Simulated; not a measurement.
# Li2Cu: what a guessed cell relaxes into

The task: take a trial cell of Li2Cu to zero force and stress.

Method: DFT PBE, scalar-relativistic, plane waves, PAW.

1 further run of the same task is left out (it didn't finish).

## (1) The starting structure

It takes space group Fm-3m (No. 225, cubic). The conventional cell has a = 7.622 Å, b = 7.622 Å, c = 7.622 Å, α = 90.00°, β = 90.00°, γ = 90.00°. Li (site symmetry mmm) has 2 Cu at 1.91 Å as nearest neighbours. Cu (site symmetry -43m) has 6 Li at 1.91 Å as nearest neighbours. Around Cu (site symmetry m-3m) lie 12 Li at 2.69 Å.

Coordinates:

```xyz
9
Lattice="0.0000 3.8112 3.8112 3.8112 0.0000 3.8112 3.8112 3.8112 0.0000" Properties=species:S:1:pos:R:3 pbc="T T T"
Li    0.0000    1.9056    1.9056
Li    3.8112    1.9056    1.9056
Li    1.9056    0.0000    1.9056
Li    1.9056    3.8112    1.9056
Li    1.9056    1.9056    0.0000
Li    1.9056    1.9056    3.8112
Cu    1.9056    1.9056    1.9056
Cu    5.7167    5.7167    5.7167
Cu    3.8112    3.8112    3.8112
```

A structure generator made this guess: random cell by space group and Wyckoff sites (Fm-3m, No. 225). Lengths come from tabulated atomic sizes and are only a guess.

## (2) A first look at the guess

File input.yaml:

```yaml
crystal:
  lattice:
    - [0.0, 3.81115693, 3.81115693]
    - [3.81115693, 0.0, 3.81115693]
    - [3.81115693, 3.81115693, 0.0]
  atoms:
    - { symbol: Li, position: [0.5, 0.0, 0.0] }
    - { symbol: Li, position: [0.0, 0.5, 0.5] }
    - { symbol: Li, position: [0.0, 0.5, 0.0] }
    - { symbol: Li, position: [0.5, 0.0, 0.5] }
    - { symbol: Li, position: [0.0, 0.0, 0.5] }
    - { symbol: Li, position: [0.5, 0.5, 0.0] }
    - { symbol: Cu, position: [0.25, 0.25, 0.25] }
    - { symbol: Cu, position: [0.75, 0.75, 0.75] }
    - { symbol: Cu, position: [0.5, 0.5, 0.5] }
basis:
  ecutwfc: 420
kpoints:
  mp_grid: { grid: [4, 4, 4] }
hamiltonian:
  xc: pbe
scf:
  occupations: { method: gaussian, width: 0.1 }
  lower_state_search: "off"
output:
  forces: true
  stress: true
  eigenvalues: true
```

Launch:

```bash
> dft run input.yaml --threads 1 --pin off --max-ram 2048MiB --backend cpu --events-out ev --progress --plain --runs-dir out
```

The log of the run (excerpt; [...] marks lines left out):

```text
[...]
SCF converged after 8 iterations
Free energy (F): -21094.448084 eV
[...]
E sigma→0 (E₀):  -21094.443005 eV
Entropy (-TS):   -0.010156 eV (-1.128 meV/atom)
Fermi energy:    7.029393 eV
[...]
--- Forces (eV/Å), atoms counted from 1 ---
  atom   1  Li     0.00000000    -0.00000000    -0.00000000
  atom   2  Li     0.00000000    -0.00000000    -0.00000000
  atom   3  Li     0.00000000    -0.00000000     0.00000000
  atom   4  Li     0.00000000    -0.00000000    -0.00000000
  atom   5  Li     0.00000000     0.00000000     0.00000000
  atom   6  Li     0.00000000    -0.00000000    -0.00000000
  atom   7  Cu    -0.00000000    -0.00000000    -0.00000000
  atom   8  Cu     0.00000000     0.00000000    -0.00000000
[...]
--- Stress (GPa, compression-positive) ---
       31.495793      -0.000000      -0.000000
       -0.000000      31.495793      -0.000000
        0.000000       0.000000      31.495793
  P = ⅓ Tr σ = 31.4958 GPa (314.958 kbar)
--- Band table (eV; the first three rows and the last of 8) ---
[...]
```

Wall time 2.9 s (1 thread of Intel Xeon Platinum 8259CL at 2.50GHz (Skylake/Cascade Lake), shared host); peak memory 0.45 GiB.

The probe gives pressure 31.5 GPa, largest force 0.00 eV/Å, gap on this mesh none (metal). A guess like this is first relaxed loosely on the coarse mesh.

(Continued in part 2 of 3.)
